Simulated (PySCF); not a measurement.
# quartet GeH2F: levels of theory compared

Wanted: a comparison of 6 runs (U-wB97X-V/STO-3G, UM06-2X/STO-3G, UPBE0/STO-3G, NEVPT2(5,5)/STO-3G, UCCSD(T)/STO-3G, FCI/STO-3G) of quartet GeH2F. 

Program for the calculation: PySCF 2.14.0.

8 further runs of the same task are left out: 2 that didn't finish, 6 set aside as unsound or not needed.

**1. The structure to begin with**

GeH2F has 4 atoms, charge 0, and is taken as a quartet. SMILES of the parent species: `[F][GeH2]`. The shape is that of a PBE0-D4/def2-TZVP optimisation. That shape belongs to the parent species and isn't relaxed for this state.

Bond lengths: F1–Ge2 1.745 Å, Ge2–H3 1.549 Å, Ge2–H4 1.549 Å. Angles: F1–Ge2–H3 105.4°, F1–Ge2–H4 105.4°, H3–Ge2–H4 113.3°.

**2. A single-point energy at U-wB97X-V/STO-3G (run 1)**

run.py reads:

```python
from pyscf import gto, dft

molecule = gto.M(
    atom=[
    ('F', (0.138200, -0.585400, 1.442000)),
    ('Ge', (0.305700, -0.223200, -0.257100)),
    ('H', (-1.078800, -0.527800, -0.882000)),
    ('H', (0.690400, 1.276000, -0.323100)),
],
    spin=3,
    basis='sto-3g',
    max_memory=1860,
    verbose=3,
)

mf = dft.UKS(molecule)
mf.xc = 'wb97x-v'
mf.conv_tol = 1e-10
mf.nlcgrids.level = 1
mf.grids.level = 5
mf.kernel()
if not mf.converged:
    mf = mf.newton().run(mf.mo_coeff, mf.mo_occ)

energy = mf.e_tot
print('Final energy', energy)
```

Started as:

```bash
$ OMP_NUM_THREADS=1 python run.py
```

Output:

```text
WARN: HOMO -0.103706858887502 >= LUMO -0.575292256138457

WARN: HOMO 0.201286433015986 >= LUMO 0.103578219747733

WARN: HOMO 0.0625340436964898 >= LUMO -0.0110447318792717

WARN: HOMO 0.0388427505833436 >= LUMO -0.0117434155377714

WARN: HOMO 0.0216377876692099 >= LUMO 0.010339277560016

WARN: HOMO 0.0189881748569092 >= LUMO 0.00879282423216199

WARN: HOMO 0.0186162987706609 >= LUMO 0.00794054991755089

WARN: HOMO 0.0178627992590552 >= LUMO 0.00999436280089289

WARN: HOMO 0.0180609678999479 >= LUMO 0.00937576480230035

WARN: HOMO 0.0177860615097806 >= LUMO 0.00968559372387856

WARN: HOMO 0.0178543491921346 >= LUMO 0.00926184229430083

WARN: HOMO 0.0178137421168191 >= LUMO 0.00932373738682907

WARN: HOMO 0.0178173265716682 >= LUMO 0.00929082982604817

WARN: HOMO 0.0178188508294552 >= LUMO 0.00930307088810106

WARN: HOMO 0.0178171774865108 >= LUMO 0.00929984719497784

WARN: HOMO 0.017817965420865 >= LUMO 0.00929987135071597

WARN: HOMO 0.0178179603329718 >= LUMO 0.00929985864581345

converged SCF energy = -2152.10612393983  <S^2> = 3.7512653  2S+1 = 4.0006326
Final energy -2152.106123939829
```

Wall time 41 s (1 thread of AMD EPYC 7R43 (Zen 3), shared host); peak memory 0.23 GiB.

**3. The energy at UM06-2X/STO-3G (run 2)**

mol.xyz reads:

```xyz
4

F      0.138200    -0.585400     1.442000
Ge     0.305700    -0.223200    -0.257100
H     -1.078800    -0.527800    -0.882000
H      0.690400     1.276000    -0.323100
```

calc.py reads:

```python
from pyscf import gto, dft

molecule = gto.M(
    atom='mol.xyz',
    basis='sto-3g',
    max_memory=1860,
    verbose=4,
    spin=3,
)

mf = dft.UKS(molecule)
mf.xc = 'm06-2x'
mf.grids.level = 5
mf.conv_tol = 1e-10
mf.kernel()
if not mf.converged:
    mf = mf.newton().run(mf.mo_coeff, mf.mo_occ)

e_final = mf.e_tot
print(f'total energy: {e_final:.8f} hartree')
```

Started as:

```bash
$ OMP_NUM_THREADS=1 python calc.py
```

Output:

```text
PySCF version 2.14.0

[INPUT] num. atoms = 4
[INPUT] num. electrons = 43
[INPUT] charge = 0
[INPUT] spin (= nelec alpha-beta = 2S) = 3
[INPUT] symmetry False subgroup None
[INPUT] Mole.unit = angstrom
[INPUT] Symbol           X                Y                Z      unit          X                Y                Z       unit  Magmom
[INPUT]  1 F      0.138200000000  -0.585400000000   1.442000000000 AA    0.261160150415  -1.106245673320   2.724985071623 Bohr   0.0
[INPUT]  2 Ge     0.305700000000  -0.223200000000  -0.257100000000 AA    0.577689276280  -0.421786871003  -0.485848586626 Bohr   0.0
[INPUT]  3 H     -1.078800000000  -0.527800000000  -0.882000000000 AA   -2.038636543181  -0.997397448545  -1.666738441866 Bohr   0.0
[INPUT]  4 H      0.690400000000   1.276000000000  -0.323100000000 AA    1.304666916400   2.411290534945  -0.610570510847 Bohr   0.0

nuclear repulsion = 113.015982888999
number of shells = 13
number of NR pGTOs = 75
number of NR cGTOs = 25
basis = sto-3g
ecp = {}

[... 35 lines left out ...]
[... the frontier-level lines of each cycle are left out ...]
[... 11 lines left out ...]
[... 11 lines left out ...]
[... 11 lines left out ...]
[... 11 lines left out ...]
[... 11 lines left out ...]
[... 5 lines left out ...]

cycle= 12 E= -2152.2416696658  delta_E= -1.28e-08  |g|= 2.19e-05  |ddm|= 0.0005


cycle= 13 E= -2152.24166966735  delta_E= -1.55e-09  |g|= 5.63e-06  |ddm|= 0.00013


cycle= 14 E= -2152.24166966758  delta_E= -2.31e-10  |g|= 3.22e-06  |ddm|= 5.76e-05


cycle= 15 E= -2152.24166966767  delta_E= -9.46e-11  |g|= 2.64e-06  |ddm|= 3.07e-05


Extra cycle  E= -2152.24166966771  delta_E= -3.73e-11  |g|= 2.44e-06  |ddm|= 1.1e-05
converged SCF energy = -2152.24166966771  <S^2> = 3.7509857  2S+1 = 4.0004928
total energy: -2152.24166967 hartree
```

Wall time 14 s (1 thread of AMD EPYC 7R43 (Zen 3), shared host); peak memory 0.23 GiB.

**4. A single-point energy at UPBE0/STO-3G (run 3)**

start.xyz reads:

```xyz
4
FGeH2
F      0.138200    -0.585400     1.442000
Ge     0.305700    -0.223200    -0.257100
H     -1.078800    -0.527800    -0.882000
H      0.690400     1.276000    -0.323100
```

input.py reads:

```python
from pyscf import gto, dft

mol = gto.Mole()
mol.atom = 'start.xyz'
mol.spin = 3
mol.verbose = 3
mol.basis = 'sto-3g'
mol.max_memory = 1860
mol.charge = 0
mol.build()

mf = dft.UKS(mol, xc='pbe0')
mf.conv_tol = 1e-10
mf.grids.level = 5
mf.kernel()
if not mf.converged:
    mf = mf.newton().run(mf.mo_coeff, mf.mo_occ)

etot = mf.e_tot
print('Final energy', etot)
```

Started as:

```bash
$ OMP_NUM_THREADS=1 python input.py
```

Output:

```text
WARN: HOMO -0.159192339747177 >= LUMO -0.552351187640997

WARN: HOMO 0.237716928909444 >= LUMO 0.1004811569604

WARN: HOMO 0.186880372218893 >= LUMO -0.0125965896279512

WARN: HOMO 0.14814497697018 >= LUMO -0.0743320617744384

WARN: HOMO 0.113674128205067 >= LUMO -0.0821077857865034

WARN: HOMO 0.104962611884016 >= LUMO -0.0767688084645463

WARN: HOMO 0.102861019703262 >= LUMO -0.0774612731581546

WARN: HOMO 0.102086636649677 >= LUMO -0.0772725135803747

WARN: HOMO 0.101925215747884 >= LUMO -0.0773467010144221

WARN: HOMO 0.101856435516955 >= LUMO -0.0774111651091781

WARN: HOMO 0.101852483095951 >= LUMO -0.0774180492316635

WARN: HOMO 0.10184557580148 >= LUMO -0.077420406900866

WARN: HOMO 0.101843799208104 >= LUMO -0.07742048511348

WARN: HOMO 0.101844109931455 >= LUMO -0.0774200762627771

WARN: HOMO 0.101844241719533 >= LUMO -0.0774200103005323

converged SCF energy = -2151.99392083789  <S^2> = 3.7511648  2S+1 = 4.0005824
Final energy -2151.993920837887
```

Run time: 11 s. Hardware: 1 thread of AMD EPYC 7R43 (Zen 3), shared host; peak memory 0.23 GiB.

Runs 4 to 5 aren't shown in full; the table further down has their settings and results.

**5. The energy at FCI/STO-3G (run 6)**

calc.py reads:

```python
from pyscf import gto, mcscf

molecule = gto.M(
    atom='F 0.138200 -0.585400 1.442000; Ge 0.305700 -0.223200 -0.257100; H -1.078800 -0.527800 -0.882000; H 0.690400 1.276000 -0.323100',
    basis='sto-3g',
    max_memory=1860,
    verbose=3,
    charge=0,
    spin=3,
)

myscf = molecule.ROHF()
myscf.conv_tol = 1e-10
myscf.kernel()
if not myscf.converged:
    myscf = myscf.newton().run(myscf.mo_coeff, myscf.mo_occ)

cas = mcscf.CASCI(myscf, myscf.mo_coeff.shape[-1] - 10, (molecule.nelec[0] - 10, molecule.nelec[1] - 10))  # full CI above the frozen core
cas.fix_spin_(ss=3.75)
cas.kernel()
e_tot = cas.e_tot
print(f'total energy: {e_tot:.8f} hartree')
```

Started as:

```bash
$ OMP_NUM_THREADS=1 python calc.py
```

Output:

```text
converged SCF energy = -2150.62273501251
CASCI E = -2150.66668317110  E(CI) = -157.541966996491  S^2 = 3.7500000
total energy: -2150.66668317 hartree
```

Run time: 14 s. Hardware: 1 thread of AMD EPYC 7R43 (Zen 3), shared host; peak memory 0.18 GiB.

**6. Overview of the runs**

```
run               level  nlc grid  integration grid   energy (Eh)  dipole moment (D) of the reference   ⟨S²⟩  wall time
  1    U-wB97X-V/STO-3G         1                 5  -2152.106124                                0.68  3.751       41 s
  2      UM06-2X/STO-3G         –                 5  -2152.241670                                1.05  3.751       14 s
  3        UPBE0/STO-3G         –                 5  -2151.993921                                0.59  3.751       11 s
  4  NEVPT2(5,5)/STO-3G         –                 –  -2150.653164                                2.15      –        2 s
  5     UCCSD(T)/STO-3G         –                 –  -2150.666235                                2.16  3.755      2.2 s
  6          FCI/STO-3G         –                 –  -2150.666683                                2.15      –       14 s
```

**7. Summary of results**

```
                                           quantity           value
                                run 6: total energy  -2150.66668 Eh
        run 6: dipole moment (Hartree–Fock density)          2.15 D
run 6: correlation energy (10 core orbitals frozen)       -43.9 mEh
```

What this shows: Against full CI in this basis: UCCSD(T) +0.4 mEh. Over runs 1, 2, 3 the dipole moment (its size) runs from 0.59 D (UPBE0/STO-3G) to 1.05 D (UM06-2X/STO-3G). Totals of different functionals can't be ranked against each other. In runs 1, 2, 3, 4, 5, 6 the basis is minimal, so the values are rough. All runs together took 85 s, the longest 41 s.
